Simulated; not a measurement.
**BaPbO3 (cubic perovskite type): testing the settings of Wannier runs**

Aim: run 4 Wannier inputs for BaPbO3 (cubic perovskite type) as typed, and read from each log whether it ends well.

Program: an electronic-structure code. Level of theory: plane waves, PAW; the settings change from run to run, as each input shows. These are calculated values, not measurements.

1 further run of the same task is left out (it didn't finish).

## 1. The structure to begin with

The structure is cubic, space group Pm-3m (No. 221). Conventional cell: a = 4.291 Å, b = 4.291 Å, c = 4.291 Å, α = 90.00°, β = 90.00°, γ = 90.00°. Around Ba (site symmetry m-3m) lie 12 O at 3.03 Å. Pb (site symmetry m-3m) is surrounded by 6 O at 2.15 Å. O (site symmetry 4/mmm) is surrounded by 2 Pb at 2.15 Å and 4 Ba at 3.03 Å.

As a file:

```cif
data_structure
_symmetry_space_group_name_H-M 'P 1'
_symmetry_Int_Tables_number 1
_cell_length_a 4.2912
_cell_length_b 4.2912
_cell_length_c 4.2912
_cell_angle_alpha 90.000
_cell_angle_beta 90.000
_cell_angle_gamma 90.000
_cell_volume 79.02
loop_
_atom_site_label
_atom_site_type_symbol
_atom_site_fract_x
_atom_site_fract_y
_atom_site_fract_z
_atom_site_occupancy
Ba1 Ba 0.00000 0.00000 0.00000 1
Pb1 Pb 0.50000 0.50000 0.50000 1
O1 O 0.50000 0.50000 0.00000 1
O2 O 0.50000 0.00000 0.50000 1
O3 O 0.00000 0.50000 0.50000 1
```

The cell was relaxed beforehand with r2SCAN; those runs aren't shown. No run includes spin-orbit coupling, which matters for Ba, Pb.

## 2. Try 1

The input, input.yaml:

```yaml
crystal:
  lattice:
    - [4.2911635604, 0.0, 0.0]
    - [0.0, 4.2911635604, 0.0]
    - [0.0, 0.0, 4.2911635604]
  atoms:
    - { symbol: Ba, position: [0.0, 0.0, 0.0] }
    - { symbol: Pb, position: [0.5, 0.5, 0.5] }
    - { symbol: O, position: [0.5, 0.5, 0.0] }
    - { symbol: O, position: [0.5, 0.0, 0.5] }
    - { symbol: O, position: [0.0, 0.5, 0.5] }
kpoints:
  mp_grid: { grid: [6, 6, 6] }
  band_path:
    path:
      - [[0.0, 0.0, 0.0], [1.202611075138e-50, 0.5, 1.723372071029e-68], [0.5, 0.5, -2.992086594195e-35], [0.0, 0.0, 0.0], [0.5, 0.5, 0.5], [1.202611075138e-50, 0.5, 1.723372071029e-68]]
      - [[0.5, 0.5, 0.5], [0.5, 0.5, -2.992086594195e-35]]
    npoints: 10
hamiltonian:
  xc: pbe
scf:
  occupations: { method: fermi_dirac, width: 0.02 }
  n_extra_bands: 13
output:
  forces: false
  stress: false
  eigenvalues: true
  wannier:
    kmesh: [4, 4, 4]
    projections:
      - { species: Ba, l: s, shell: 6 }
      - { species: O, l: p, shell: 2 }
      - { species: Pb, l: p, shell: 6 }
    minimise: true
    write_hr: true
    conv_tol: 1.0e-08
    max_iter: 3000
    disentanglement: { window: [-0.87, 21.13], frozen_window: [2.13, 9.93] }
```

The run is started by

```
dft run input.yaml --threads 2 --pin off --max-ram 29491MiB --backend cpu --events-out ev --progress --plain --runs-dir out
```

The log of the run:

```text
scf.n_extra_bands = 13 over 21 filled bands (N_el = 42.0): the run solves 34 bands
Engine: dft, x86_64-unknown-linux-gnu
Pseudopotentials: kind: paw
Pseudopotential: Ba, paw, valence charge 10, recommended cutoff 420 eV (normal), Ba.paw
Pseudopotential: Pb, paw, valence charge 14, recommended cutoff 420 eV (normal), Pb.paw
Pseudopotential: O, paw, valence charge 6, recommended cutoff 420 eV (normal), O.paw
Functional definition: PBE
  parameter kappa = 0.804
  parameter beta = 0.06672455060314922
  exchange = pbe_x(kappa = kappa, mu = beta*pi^2/3)
  correlation = pbe_c(beta = beta)
Crystal: 5 atoms, lattice volume = 79.018 Å³
Basis set: ecut = 420 eV, 1551 PW (Γ)
Bands: 34, of which v1, the nominal top of the filled ones, is band 21 counted from 1 (20 counted from 0)
Symmetry: 48 space group operations
Space group: Pm-3m (ITA 221), of the structure as read, at distance tolerance 4.3e-5 Å
k-points: 20 of 216
Non-local potential: Ba, projectors of the file, l = 0: 3, l = 1: 2, l = 2: 2, l = 3: 2
Non-local potential: Pb, projectors of the file, l = 0: 2, l = 1: 2, l = 2: 2, l = 3: 2
Non-local potential: O, projectors of the file, l = 0: 2, l = 1: 2, l = 2: 1
PAW form: soft (Blöchl's): semilocal exchange-correlation on the pseudo side does not see the compensation charge
PAW one-centre angular grid: Ba, 194 points (default); XC on 64 Gauss nodes
PAW one-centre angular grid: Pb, 590 points (default); XC on 64 Gauss nodes
PAW one-centre angular grid: O, 110 points (default); XC on 64 Gauss nodes
Initial density: superposition of atomic densities (neutral atoms: chi_scale 0, normalization atom), corrected by the library's trained network
Initial wavefunctions: pseudopotential atomic-orbital guess
Functional: x = pbe(κ = 0.804, μ = 0.2195149727645171), c = pbe(β = 0.06672455060314922)
SCF iter   1: F=—  HF=-19559.044161 eV  |F-HF|=—  |Δ(HF+E_count)|=         —  Δρ=1.93e-3  dr2=1.08e-3  ethr=1.77e-3  ⟨swp⟩=9.2  Hψ=4563  notcnv=0  defer=33
preconditioner: auto → Resta (q_TF=auto, 2.456 Å⁻¹)  ε∞=3.3  [insulator: Δε(μ)=0.229 eV  Ē_g=17.803 eV  σ=0.020 eV  W_gap=0.92  n_scr=18 (ndim 8)  ℏωp=27.1 eV  f_vac=0.001  D(μ)=0.44/eV (n_scr^D=0)  ε∞_Penn≈3.3]
SCF iter   2: F=—  HF=-19559.045236 eV  |F-HF|=—  |Δ(HF+E_count)|=   1.07e-3  Δρ=1.40e-3  dr2=1.66e-3  ethr=2.57e-6  ⟨swp⟩=2.9  Hψ=1463  notcnv=0  defer=130
SCF iter   3: F=—  HF=-19559.045033 eV  |F-HF|=—  |Δ(HF+E_count)|=   2.03e-4  Δρ=7.04e-4  dr2=4.92e-4  ethr=2.57e-6  ⟨swp⟩=2.3  Hψ=693  notcnv=0  defer=130
SCF iter   4: F=—  HF=-19559.044968 eV  |F-HF|=—  |Δ(HF+E_count)|=   6.58e-5  Δρ=1.34e-4  dr2=1.09e-5  ethr=1.17e-6  ⟨swp⟩=2.1  Hψ=762  notcnv=0  defer=130
SCF iter   5: F=—  HF=-19559.044966 eV  |F-HF|=—  |Δ(HF+E_count)|=   1.34e-6  Δρ=1.59e-5  dr2=1.85e-7  ethr=2.60e-8  ⟨swp⟩=2.5  Hψ=979  notcnv=0  defer=130
SCF iter   6: F=-19559.044966 eV  HF=-19559.044966 eV  |F-HF|=1.08e-8  |Δ(HF+E_count)|=   4.31e-8  Δρ=5.46e-6  dr2=2.38e-8  ethr=2.38e-10  ⟨swp⟩=9.8  Hψ=3588  notcnv=0
SCF 1 converged in 6 iterations: F = -19559.044966 eV  dr2 = 2.38e-8
NSCF: frozen V_eff on 62 k-points
NSCF: frozen V_eff on 13 k-points
WARN: eigensolver did not converge in 6 slots of this pass, the one above among them; of largest residual over every band (k=6): 2 band(s) unlocked (lowest unlocked band 32, counted from 0; max residual 6.10e-4 eV among the unlocked bands, 6.10e-4 eV over every band); of lowest unlocked band (k=7): band 30
the Wannier pass solved 13 of the 64 points of its mesh, and has the states at the others by symmetry: states obtained by the crystal's operations at points that were solved too leave a residual of 2.73e-13 eV (read by the count's bands and the next), within 4.17e-6 eV
NSCF: frozen V_eff on 13 k-points
the Wannier pass solved 13 of the 64 points of its mesh, and has the states at the others by symmetry: states obtained by the crystal's operations at points that were solved too leave a residual of 4.25e-13 eV (read by the count's bands and the next), within 4.17e-6 eV
SCF converged after 6 iterations
Free energy (F): -19559.044966 eV
Harris-Foulkes:  -19559.044966 eV  (|F-HF|=1.08e-8)
Internal energy: -19559.044244 eV  (E = F + TS)
E sigma→0 (E₀):  -19559.044605 eV
Entropy (-TS):   -0.000722 eV (-0.144 meV/atom)
Fermi energy:    9.180679 eV
--- Per-component energies (eV) ---
  E_band       = -16.431039
  E_kinetic    = 987.263152
  E_local      = -2351.524783  (includes V_loc(G=0)·N_el)
  E_nonlocal   = 556.954066
  E_hartree    = 918.210791
  E_xc         = -607.974183
  E_vxc        = -548.569293  (∫ρ·V_xc dr)
  E_paw        = -16117.912999  (= ΣΔE_a)
  E_vpaw       = -496.980487  (= ΣTr[D̂ρ^β])
  E_aug_tail   = 0.007225  (compensation charges beyond the density's cutoff)
  E_ewald      = -2944.067513
  E_smearing   = -0.000722  (= −TS)
  E_closure    = 0.000000  (closes the sum)
  Σ components = -19559.044966   (vs F -19559.044966, Δ=0.00e0)
--- Band table (eV; the first three rows and the last of 20) ---
  k-point 0: bands = ["-16.1929", "-8.5323", "-8.5323", "-8.2917", "-5.9424", "-5.9424", "-5.9424", "-3.5956", "-3.5956", "-1.3506", "-1.3506", "-1.3506", "5.0056", "5.0056", "5.0056", "7.4110", "8.1722", "8.1722", "8.1722", "8.5254", "8.5254", "8.5254", "13.8899", "13.8899", "15.6440", "16.1561", "16.1561", "16.1561", "19.3220", "19.4713", "19.4713", "19.4713", "19.6771", "19.6771"]
  k-point 1: bands = ["-16.1826", "-8.5299", "-8.4713", "-8.1767", "-5.9540", "-5.9540", "-5.9421", "-4.0524", "-3.5937", "-1.3173", "-1.3173", "-1.2853", "4.6049", "5.0007", "5.0007", "7.4661", "8.0209", "8.1258", "8.1258", "8.4723", "8.4723", "9.3676", "14.2541", "14.2762", "16.1327", "16.2029", "16.4182", "16.4182", "19.2416", "19.3905", "19.4826", "19.4826", "19.5922", "19.6645"]
  k-point 2: bands = ["-16.1619", "-8.5252", "-8.4994", "-7.6379", "-5.9770", "-5.9770", "-5.9413", "-5.0608", "-3.5900", "-1.2495", "-1.2495", "-1.1997", "4.1857", "4.9784", "4.9784", "7.2088", "7.7499", "8.0633", "8.0633", "8.3645", "8.3645", "11.3008", "15.0160", "15.1163", "16.3052", "16.9197", "16.9197", "17.2883", "19.0683", "19.3651", "19.3674", "19.5126", "19.5126", "19.6339"]
  k-point 19: bands = ["-16.0940", "-7.1272", "-7.1272", "-7.1272", "-6.3947", "-6.3947", "-6.0406", "-6.0406", "-6.0406", "-1.5907", "-1.5907", "-1.5907", "-0.1230", "7.7704", "7.7704", "7.7704", "9.0628", "9.0628", "9.0628", "9.1301", "9.1301", "13.9883", "13.9883", "13.9883", "15.8730", "18.0233", "18.0233", "19.0538", "19.0538", "19.0538", "19.2784", "19.4415", "19.4678", "19.4678"]
Wannier search: line search 1 of at most 3000: gauge-dependent spread (as the search counts it) 106.3023329 Å², largest recent change 1.6e1 Å² and fall left 6.5e1 Å² against conv_tol 1.0e-8 Å², 0 stops escaped
```

It took 8.6 s on 2 threads of AMD EPYC 7R13 (Zen 3), shared host; peak memory 0.49 GiB.

The run ended, but the log doubts its result. The cause: the eigensolver left some bands unconverged. The analysis is set aside.

## 3. Try 2

Edit input.yaml of step 2 so:

```diff
@@ -19,3 +19,3 @@
 hamiltonian:
-  xc: pbe
+  xc: r2scan
 scf:
@@ -37,2 +37,6 @@
     max_iter: 3000
-    disentanglement: { window: [-0.87, 21.13], frozen_window: [2.13, 9.93] }
+    disentanglement: { window: [-1.12, 20.88], frozen_window: [1.88, 9.68] }
+  write_density: true
+  write_potential: true
+  elf: true
+  volumetric_format: npy
```

The run is started by

```
dft run input.yaml --threads 2 --pin off --max-ram 29491MiB --backend cpu --events-out ev --progress --plain --runs-dir out
```

The log of the run:

```text
scf.n_extra_bands = 13 over 21 filled bands (N_el = 42.0): the run solves 34 bands
[... 2 set-up lines as earlier in the session ...]
Pseudopotential: Ba, paw, valence charge 10, recommended cutoff 500 eV (meta_gga), Ba.paw
Pseudopotential: Pb, paw, valence charge 14, recommended cutoff 500 eV (meta_gga), Pb.paw
Pseudopotential: O, paw, valence charge 6, recommended cutoff 500 eV (meta_gga), O.paw
Functional definition: r2SCAN
  parameter k0 = 0.174
  parameter k1 = 0.065
  parameter a1 = 4.9479
  exchange = r2scan_x(k0 = k0, k1 = k1, a1 = a1)
  correlation = r2scan_c
Crystal: 5 atoms, lattice volume = 79.018 Å³
Basis set: ecut = 500 eV, 2007 PW (Γ), exchange–correlation on 128×128×128 points (64 copies of the dense FFT grid, shifted against one another)
Bands: 34, of which v1, the nominal top of the filled ones, is band 21 counted from 1 (20 counted from 0)
[... 2 set-up lines as earlier in the session ...]
k-points: 20 of 216
[... 4 set-up lines as earlier in the session ...]
PAW frozen core: Ba, regenerated for the run's functional (the file was generated under x = pbe(κ = 0.804, μ = 0.2195149727645171), c = pbe(β = 0.06672455060314922))
PAW frozen core: Pb, regenerated for the run's functional (the file was generated under x = pbe(κ = 0.804, μ = 0.2195149727645171), c = pbe(β = 0.06672455060314922))
PAW frozen core: O, regenerated for the run's functional (the file was generated under x = pbe(κ = 0.804, μ = 0.2195149727645171), c = pbe(β = 0.06672455060314922))
PAW one-centre angular grid: Ba, 302 points (default); XC on 160 Gauss nodes
PAW one-centre angular grid: Pb, 590 points (default); XC on 160 Gauss nodes
PAW one-centre angular grid: O, 302 points (default); XC on 160 Gauss nodes
[... 2 set-up lines as earlier in the session ...]
Functional: x = r2scan, c = r2scan; τ floored in thin density (d = 2e-4 eV/Å³)
SCF iter   1: F=—  HF=-19592.648366 eV  |F-HF|=—  |Δ(HF+E_count)|=         —  Δρ=1.05e-2  dr2=8.11e-2  dr2_τ=1.57e-1  ethr=1.77e-3  ⟨swp⟩=9.1  Hψ=4492  notcnv=0  defer=35
preconditioner: auto → Resta (q_TF=auto, 2.456 Å⁻¹)  ε∞=3.0  [insulator: Δε(μ)=0.410 eV  Ē_g=19.045 eV  σ=0.020 eV  W_gap=0.92  n_scr=18 (ndim 8)  ℏωp=27.1 eV  f_vac=0.001  D(μ)=0.43/eV (n_scr^D=0)  ε∞_Penn≈3.0]
SCF iter   2: F=—  HF=-19592.749112 eV  |F-HF|=—  |Δ(HF+E_count)|=   1.01e-1  Δρ=5.68e-3  dr2=1.18e-2  dr2_τ=2.30e-3  ethr=1.93e-4  ⟨swp⟩=3.1  Hψ=1459  notcnv=0  defer=140
SCF iter   3: F=—  HF=-19592.747248 eV  |F-HF|=—  |Δ(HF+E_count)|=   1.86e-3  Δρ=1.83e-3  dr2=2.67e-3  dr2_τ=3.31e-4  ethr=2.81e-5  ⟨swp⟩=2.4  Hψ=938  notcnv=0  defer=140
SCF iter   4: F=—  HF=-19592.746655 eV  |F-HF|=—  |Δ(HF+E_count)|=   5.93e-4  Δρ=3.93e-4  dr2=6.21e-5  dr2_τ=1.15e-5  ethr=6.36e-6  ⟨swp⟩=2.3  Hψ=913  notcnv=0  defer=140
SCF iter   5: F=—  HF=-19592.746692 eV  |F-HF|=—  |Δ(HF+E_count)|=   3.70e-5  Δρ=7.81e-5  dr2=4.12e-6  dr2_τ=5.07e-7  ethr=1.48e-7  ⟨swp⟩=2.9  Hψ=1055  notcnv=0  defer=140
SCF iter   6: F=-19592.746693 eV  HF=-19592.746693 eV  |F-HF|=4.50e-8  |Δ(HF+E_count)|=   1.83e-6  Δρ=9.93e-6  dr2=6.70e-8  dr2_τ=7.99e-9  ethr=2.38e-10  ⟨swp⟩=10.1  Hψ=4442  notcnv=0
SCF 1 converged in 6 iterations: F = -19592.746693 eV  dr2 = 6.70e-8
NSCF: frozen V_eff on 62 k-points
NSCF: frozen V_eff on 13 k-points
WARN: eigensolver did not converge in 6 slots of this pass, the one above among them; of largest residual over every band (k=10): 1 band(s) unlocked (lowest unlocked band 33, counted from 0; max residual 6.74e-4 eV among the unlocked bands, 6.74e-4 eV over every band); of lowest unlocked band (k=7): band 30
the Wannier pass solved 13 of the 64 points of its mesh, and has the states at the others by symmetry: states obtained by the crystal's operations at points that were solved too leave a residual of 2.50e-13 eV (read by the count's bands and the next), within 4.17e-6 eV
NSCF: frozen V_eff on 13 k-points
the Wannier pass solved 13 of the 64 points of its mesh, and has the states at the others by symmetry: states obtained by the crystal's operations at points that were solved too leave a residual of 6.87e-13 eV (read by the count's bands and the next), within 4.17e-6 eV
SCF converged after 6 iterations
Free energy (F): -19592.746693 eV
Harris-Foulkes:  -19592.746693 eV  (|F-HF|=4.50e-8)
Internal energy: -19592.745992 eV  (E = F + TS)
E sigma→0 (E₀):  -19592.746343 eV
Entropy (-TS):   -0.000701 eV (-0.140 meV/atom)
Fermi energy:    8.933553 eV
--- Per-component energies (eV) ---
  E_band       = -44.245084
  E_kinetic    = 989.207304
  E_local      = -2355.947548  (includes V_loc(G=0)·N_el)
  E_nonlocal   = 555.580137
  E_hartree    = 923.034223
  E_xc         = -581.860807
  E_vxc        = -604.766201  (∫ρ·V_xc dr)
  E_paw        = -16179.634961  (= ΣΔE_a)
  E_vpaw       = -511.960640  (= ΣTr[D̂ρ^β])
  E_aug_tail   = 0.003077  (compensation charges beyond the density's cutoff)
  E_vtau       = 37.570442  (kinetic-family band-sum trace: ∫τ·v_τ [+ j·A + Jᵃ·Aᵃ] dr)
  E_ewald      = -2944.067513
  E_core_change = 0.940096  (= ΣΔE_core)
  E_smearing   = -0.000701  (= −TS)
  E_closure    = 0.000000  (closes the sum)
  Σ components = -19592.746693   (vs F -19592.746693, Δ=0.00e0)
--- Band table (eV; the first three rows and the last of 20) ---
  k-point 0: bands = ["-17.2272", "-9.7153", "-9.7153", "-9.5507", "-6.7253", "-6.7253", "-6.7253", "-4.5191", "-4.5191", "-1.9789", "-1.9789", "-1.9789", "4.6606", "4.6606", "4.6606", "7.4655", "7.7782", "7.7782", "7.7782", "8.1660", "8.1660", "8.1660", "14.0459", "14.0459", "16.1262", "16.4202", "16.4202", "16.4202", "19.8139", "19.9834", "19.9834", "19.9834", "20.1990", "20.1990"]
  k-point 1: bands = ["-17.2162", "-9.7130", "-9.6728", "-9.4197", "-6.7371", "-6.7371", "-6.7250", "-4.9700", "-4.5175", "-1.9462", "-1.9462", "-1.9203", "4.3123", "4.6589", "4.6589", "7.2305", "7.6339", "7.7351", "7.7351", "8.1104", "8.1104", "9.2811", "14.4107", "14.4449", "16.4682", "16.6104", "16.6900", "16.6900", "19.7279", "19.8970", "19.9924", "19.9924", "20.1089", "20.1856"]
  k-point 2: bands = ["-17.1939", "-9.7207", "-9.7082", "-8.8849", "-6.7603", "-6.7603", "-6.7243", "-5.9550", "-4.5144", "-1.8797", "-1.8797", "-1.8393", "3.9235", "4.6429", "4.6429", "6.8826", "7.3740", "7.6848", "7.6848", "7.9904", "7.9904", "11.3497", "15.1792", "15.3318", "16.5727", "17.2145", "17.2145", "17.7335", "19.5434", "19.8591", "19.8723", "20.0166", "20.0166", "20.1531"]
  k-point 19: bands = ["-17.1230", "-8.4517", "-8.4517", "-8.4517", "-7.1931", "-7.1931", "-6.8247", "-6.8247", "-6.8247", "-2.2214", "-2.2214", "-2.2214", "-0.4597", "7.3770", "7.3770", "7.3770", "8.6897", "8.6897", "8.6897", "8.8836", "8.8836", "14.2715", "14.2715", "14.2715", "16.2152", "18.2556", "18.2556", "19.5034", "19.5034", "19.5034", "19.8721", "19.8721", "19.8721", "19.9385"]
Wannier search: line search 1 of at most 3000: gauge-dependent spread (as the search counts it) 109.2150825 Å², largest recent change 9.4e0 Å² and fall left 1.7e2 Å² against conv_tol 1.0e-8 Å², 0 stops escaped
```

Wall time 14 s (2 threads of AMD EPYC 7R13 (Zen 3), shared host); peak memory 0.65 GiB.

The run ended, but the log doubts its result. The cause: the eigensolver left some bands unconverged. The analysis is set aside.

(Continued in part 2 of 2.)
